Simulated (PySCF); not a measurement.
# AtO⁺ (triplet): changing the method

Starting from one script, swap the method and compare what comes out for AtO⁺ (triplet).

Computed with PySCF 2.14.0. Level: each script names its method and basis.

5 further runs of the same task are left out: 2 for a known fault of the program, 3 that didn't finish.

### Step 1. Where the work starts

AtO⁺ (triplet): 2 atoms, charge 1, spin multiplicity 3.

Bond lengths: At1–O2 2.019 Å.

### Step 2. The base run

input.py

```python
from pyscf import gto, scf

mol = gto.M(
    atom='At 0 0 0; O 0 0 2.019',
    basis='def2-svpd',
    ecp={'At': 'def2-svpd'},
    charge=1,
    spin=2,
    verbose=3,
)
mf = scf.UHF(mol)
mf.kernel()
mf.stability(internal=True, external=True)
mf.dip_moment()
print('orbital energies (hartree):', [e[max(0, n-3):n+3].round(4) for e, n in zip(mf.mo_energy, mol.nelec)])
```

The run is started by

```
$ OMP_NUM_THREADS=1 python input.py
```

The program printed:

```text
converged SCF energy = -335.717795801199  <S^2> = 2.0611739  2S+1 = 3.0405091
<class 'pyscf.scf.uhf.UHF'> wavefunction is stable in the internal stability analysis
<class 'pyscf.scf.uhf.UHF'> wavefunction is stable in the real -> complex stability analysis
<class 'pyscf.scf.uhf.UHF'> wavefunction is stable in the UHF/UKS -> GHF/GKS stability analysis

WARN: System has nonzero charge 1; the dipole moment is origin-dependent.
Location of origin: [0. 0. 0.]

Dipole moment(X, Y, Z, Debye):  0.00000, -0.00000,  0.85162
orbital energies (hartree): [array([-0.9558, -0.6501, -0.6501, -0.2555, -0.0988, -0.0637]), array([-0.8474, -0.6489, -0.6489, -0.2574, -0.2574, -0.2306])]
```

Wall time 3.3 s (1 thread of Arm Neoverse V1, shared host); peak memory 0.13 GiB.

Base result: E(SCF) = -335.717796 Eh, ⟨S²⟩ = 2.061, internal stable; real -> complex stable; UHF/UKS -> GHF/GKS stable.

The bond length is a typed value, not an optimised one. The dipole of an ion depends on the origin. The triplet is typed in the script; nothing here shows that it is the ground state.

### Step 3. MP2

Variant 1 changes step after the SCF: stability → mp2.

input.py, as its differences from that of step 2:

```diff
@@ -1,2 +1,2 @@
-from pyscf import gto, scf
+from pyscf import gto, scf, mp
 
@@ -12,3 +12,3 @@
 mf.kernel()
-mf.stability(internal=True, external=True)
+mp.MP2(mf).kernel()
 mf.dip_moment()
```

The run is started by

```
$ OMP_NUM_THREADS=1 python input.py
```

The program printed:

```text
converged SCF energy = -335.717795801199  <S^2> = 2.0611739  2S+1 = 3.0405091
E(UMP2) = -335.978100702735  E_corr = -0.260304901535706
E(SCS-UMP2) = -335.959981421942  E_corr = -0.242185620742817

WARN: System has nonzero charge 1; the dipole moment is origin-dependent.
Location of origin: [0. 0. 0.]

Dipole moment(X, Y, Z, Debye):  0.00000, -0.00000,  0.85162
orbital energies (hartree): [array([-0.9558, -0.6501, -0.6501, -0.2555, -0.0988, -0.0637]), array([-0.8474, -0.6489, -0.6489, -0.2574, -0.2574, -0.2306])]
```

It took 1.6 s on 1 thread of Arm Neoverse V1, shared host; peak memory 0.15 GiB.

Result: E(SCF) = -335.717796 Eh (no change), E(MP2) − E(SCF) = -0.26030 Eh, ⟨S²⟩ = 2.061.

### Step 4. MP2

Variant 2 changes step after the SCF: stability → mp2; frozen orbitals: none → 5.

input.py, as its differences from that of step 2:

```diff
@@ -1,2 +1,2 @@
-from pyscf import gto, scf
+from pyscf import gto, scf, mp
 
@@ -12,3 +12,3 @@
 mf.kernel()
-mf.stability(internal=True, external=True)
+mp.MP2(mf, frozen=5).kernel()
 mf.dip_moment()
```

The run is started by

```
$ OMP_NUM_THREADS=1 python input.py
```

The program printed:

```text
converged SCF energy = -335.717795801199  <S^2> = 2.0611739  2S+1 = 3.0405091
E(UMP2) = -335.964154683809  E_corr = -0.246358882610609
E(SCS-UMP2) = -335.947514048255  E_corr = -0.229718247056622

WARN: System has nonzero charge 1; the dipole moment is origin-dependent.
Location of origin: [0. 0. 0.]

Dipole moment(X, Y, Z, Debye):  0.00000, -0.00000,  0.85162
orbital energies (hartree): [array([-0.9558, -0.6501, -0.6501, -0.2555, -0.0988, -0.0637]), array([-0.8474, -0.6489, -0.6489, -0.2574, -0.2574, -0.2306])]
```

Wall time 1.6 s (1 thread of Arm Neoverse V1, shared host).

Outcome: E(SCF) = -335.717796 Eh (no change), E(MP2) − E(SCF) = -0.24636 Eh, ⟨S²⟩ = 2.061.

### Step 5. Wb97x (UKS)

Variant 3 changes functional: none (Hartree–Fock) → wb97x; SCF type: UHF → UKS; step after the SCF: stability → analyze.

input.py, as its differences from that of step 2:

```diff
@@ -1,2 +1,2 @@
-from pyscf import gto, scf
+from pyscf import gto, dft
 
@@ -10,5 +10,5 @@
 )
-mf = scf.UHF(mol)
+mf = dft.UKS(mol, xc='wb97x')
 mf.kernel()
-mf.stability(internal=True, external=True)
+mf.mulliken_pop()
 mf.dip_moment()
```

The run is started by

```
$ OMP_NUM_THREADS=1 python input.py
```

The program printed:

```text
converged SCF energy = -337.214124472503  <S^2> = 2.0240056  2S+1 = 3.0159613
 ** Mulliken pop       alpha | beta **
pop of  0 At 5s        1.42948 | 1.42949
pop of  0 At 6s       -0.38253 | -0.38249
pop of  0 At 7s        0.71311 | 0.71663
pop of  0 At 8s        0.21115 | 0.20904
pop of  0 At 9s       -0.01236 | -0.00905
pop of  0 At 5px       0.52061 | 0.54147
pop of  0 At 5py       0.52061 | 0.54147
pop of  0 At 5pz       0.54659 | 0.54291
pop of  0 At 6px       0.49425 | 0.46719
pop of  0 At 6py       0.49425 | 0.46719
pop of  0 At 6pz       0.46015 | 0.46524
pop of  0 At 7px       0.60561 | 0.29977
pop of  0 At 7py       0.60561 | 0.29977
pop of  0 At 7pz       0.22076 | 0.27578
pop of  0 At 8px       0.38269 | 0.21149
pop of  0 At 8py       0.38269 | 0.21149
pop of  0 At 8pz       0.03866 | 0.06773
pop of  0 At 9px      -0.00502 | -0.00722
pop of  0 At 9py      -0.00502 | -0.00722
pop of  0 At 9pz      -0.00125 | -0.00141
pop of  0 At 5dxy      0.98087 | 0.98405
pop of  0 At 5dyz      0.98235 | 0.98333
pop of  0 At 5dz^2     0.98235 | 0.98325
pop of  0 At 5dxz      0.98235 | 0.98333
pop of  0 At 5dx2-y2    0.98087 | 0.98405
pop of  0 At 6dxy      0.01937 | 0.01605
pop of  0 At 6dyz      0.02735 | 0.02568
pop of  0 At 6dz^2     0.02731 | 0.02355
pop of  0 At 6dxz      0.02735 | 0.02568
pop of  0 At 6dx2-y2    0.01937 | 0.01605
pop of  0 At 7dxy     -0.00023 | -0.00013
pop of  0 At 7dyz     -0.00484 | -0.00254
pop of  0 At 7dz^2    -0.00336 | -0.00410
pop of  0 At 7dxz     -0.00484 | -0.00254
pop of  0 At 7dx2-y2   -0.00023 | -0.00013
pop of  1 O 1s        0.99521 | 0.99528
pop of  1 O 2s        0.61448 | 0.57731
pop of  1 O 3s        0.37540 | 0.40376
pop of  1 O 4s        0.04030 | 0.04939
pop of  1 O 2px       0.64047 | 0.23263
pop of  1 O 2py       0.64047 | 0.23263
pop of  1 O 2pz       0.44191 | 0.36867
pop of  1 O 3px       0.33647 | 0.19323
pop of  1 O 3py       0.33647 | 0.19323
pop of  1 O 3pz       0.27863 | 0.26800
pop of  1 O 4px       0.01602 | 0.03529
pop of  1 O 4py       0.01602 | 0.03529
pop of  1 O 4pz       0.01794 | 0.01524
pop of  1 O 3dxy      0.00000 | 0.00000
pop of  1 O 3dyz      0.00068 | 0.00097
pop of  1 O 3dz^2     0.00171 | 0.00173
pop of  1 O 3dxz      0.00068 | 0.00097
pop of  1 O 3dx2-y2    0.00000 | 0.00000
pop of  1 O 4dxy     -0.00001 | 0.00003
pop of  1 O 4dyz      0.00336 | 0.01872
pop of  1 O 4dz^2     0.00436 | 0.00404
pop of  1 O 4dxz      0.00336 | 0.01872
pop of  1 O 4dx2-y2   -0.00001 | 0.00003
In total            17.00000 | 15.00000
 ** Mulliken atomic charges   ( Nelec_alpha | Nelec_beta ) **
charge of  0At =      1.40909  (    12.23607     11.35484 )
charge of  1O =     -0.40909  (     4.76393      3.64516 )

WARN: System has nonzero charge 1; the dipole moment is origin-dependent.
Location of origin: [0. 0. 0.]

Dipole moment(X, Y, Z, Debye): -0.00000, -0.00000, -1.18441
orbital energies (hartree): [array([-0.7938, -0.6567, -0.6567, -0.2943, -0.1119, -0.0627]), array([-0.7535, -0.6735, -0.6735, -0.3617, -0.3617, -0.2714])]
```

Run time: 5.7 s. Hardware: 1 thread of Arm Neoverse V1, shared host.

Result: E(SCF) = -337.214124 Eh, ⟨S²⟩ = 2.024.

### Step 6. 0.5*hf+0.5*b88,lyp (UKS)

Variant 4 changes functional: none (Hartree–Fock) → 0.5*hf+0.5*b88,lyp; SCF type: UHF → UKS; step after the SCF: stability → analyze.

input.py, as its differences from that of step 2:

```diff
@@ -1,2 +1,2 @@
-from pyscf import gto, scf
+from pyscf import gto, dft
 
@@ -10,5 +10,5 @@
 )
-mf = scf.UHF(mol)
+mf = dft.UKS(mol, xc='0.5*hf+0.5*b88,lyp')
 mf.kernel()
-mf.stability(internal=True, external=True)
+mf.mulliken_pop()
 mf.dip_moment()
```

The run is started by

```
$ OMP_NUM_THREADS=1 python input.py
```

The program printed:

```text
converged SCF energy = -337.04460895003  <S^2> = 2.0330502  2S+1 = 3.0219532
 ** Mulliken pop       alpha | beta **
pop of  0 At 5s        1.42570 | 1.42566
pop of  0 At 6s       -0.38059 | -0.38055
pop of  0 At 7s        0.71481 | 0.71705
pop of  0 At 8s        0.21471 | 0.21601
pop of  0 At 9s       -0.01371 | -0.00802
pop of  0 At 5px       0.51935 | 0.53742
pop of  0 At 5py       0.51935 | 0.53742
pop of  0 At 5pz       0.54627 | 0.54228
pop of  0 At 6px       0.49474 | 0.47092
pop of  0 At 6py       0.49474 | 0.47092
pop of  0 At 6pz       0.45851 | 0.46412
pop of  0 At 7px       0.59483 | 0.33222
pop of  0 At 7py       0.59483 | 0.33222
pop of  0 At 7pz       0.19470 | 0.25594
pop of  0 At 8px       0.39377 | 0.22865
pop of  0 At 8py       0.39377 | 0.22865
pop of  0 At 8pz       0.02506 | 0.05225
pop of  0 At 9px      -0.00422 | -0.00735
pop of  0 At 9py      -0.00422 | -0.00735
pop of  0 At 9pz      -0.00089 | -0.00129
pop of  0 At 5dxy      0.98151 | 0.98441
pop of  0 At 5dyz      0.98297 | 0.98374
pop of  0 At 5dz^2     0.98323 | 0.98390
pop of  0 At 5dxz      0.98297 | 0.98374
pop of  0 At 5dx2-y2    0.98151 | 0.98441
pop of  0 At 6dxy      0.01874 | 0.01574
pop of  0 At 6dyz      0.02483 | 0.02437
pop of  0 At 6dz^2     0.02529 | 0.02280
pop of  0 At 6dxz      0.02483 | 0.02437
pop of  0 At 6dx2-y2    0.01874 | 0.01574
pop of  0 At 7dxy     -0.00025 | -0.00017
pop of  0 At 7dyz     -0.00428 | -0.00330
pop of  0 At 7dz^2    -0.00336 | -0.00368
pop of  0 At 7dxz     -0.00428 | -0.00330
pop of  0 At 7dx2-y2   -0.00025 | -0.00017
pop of  1 O 1s        0.99551 | 0.99558
pop of  1 O 2s        0.62338 | 0.57579
pop of  1 O 3s        0.37423 | 0.40755
pop of  1 O 4s        0.03378 | 0.04485
pop of  1 O 2px       0.65436 | 0.19382
pop of  1 O 2py       0.65436 | 0.19382
pop of  1 O 2pz       0.46086 | 0.38493
pop of  1 O 3px       0.32936 | 0.17902
pop of  1 O 3py       0.32936 | 0.17902
pop of  1 O 3pz       0.29783 | 0.28471
pop of  1 O 4px       0.01036 | 0.03981
pop of  1 O 4py       0.01036 | 0.03981
pop of  1 O 4pz       0.01851 | 0.01437
pop of  1 O 3dxy      0.00000 | 0.00000
pop of  1 O 3dyz      0.00067 | 0.00093
pop of  1 O 3dz^2     0.00174 | 0.00181
pop of  1 O 3dxz      0.00067 | 0.00093
pop of  1 O 3dx2-y2    0.00000 | 0.00000
pop of  1 O 4dxy     -0.00001 | 0.00003
pop of  1 O 4dyz      0.00326 | 0.01975
pop of  1 O 4dz^2     0.00444 | 0.00395
pop of  1 O 4dxz      0.00326 | 0.01975
pop of  1 O 4dx2-y2   -0.00001 | 0.00003
In total            17.00000 | 15.00000
 ** Mulliken atomic charges   ( Nelec_alpha | Nelec_beta ) **
charge of  0At =      1.38652  (    12.19371     11.41977 )
charge of  1O =     -0.38652  (     4.80629      3.58023 )

WARN: System has nonzero charge 1; the dipole moment is origin-dependent.
Location of origin: [0. 0. 0.]

Dipole moment(X, Y, Z, Debye):  0.00000, -0.00000, -0.85962
orbital energies (hartree): [array([-0.776 , -0.6138, -0.6138, -0.3456, -0.1577, -0.0957]), array([-0.7261, -0.6215, -0.6215, -0.3987, -0.3987, -0.3196])]
```

It took 4.4 s on 1 thread of Arm Neoverse V1, shared host.

This run: E(SCF) = -337.044609 Eh, ⟨S²⟩ = 2.033.

### Step 7. Comparison

```
                     run  E(SCF) (hartree)  from base (eV)                           after the SCF
                    base       -335.717796               0                                  stable
                     MP2       -335.717796          0.0000               MP2 correlation -7.083 eV
                     MP2       -335.717796          0.0000  MP2 correlation -6.704 eV, core frozen
             wb97x (UKS)       -337.214124  not comparable                                     n/a
0.5*hf+0.5*b88,lyp (UKS)       -337.044609  not comparable                                     n/a
```

Wall time on 1 thread of Arm Neoverse V1, shared host, start-up included: base 3.3 s; MP2 1.6 s; MP2 1.6 s; wb97x (UKS) 5.7 s; 0.5*hf+0.5*b88,lyp (UKS) 4.4 s.

A lower total energy from another functional means nothing by itself.
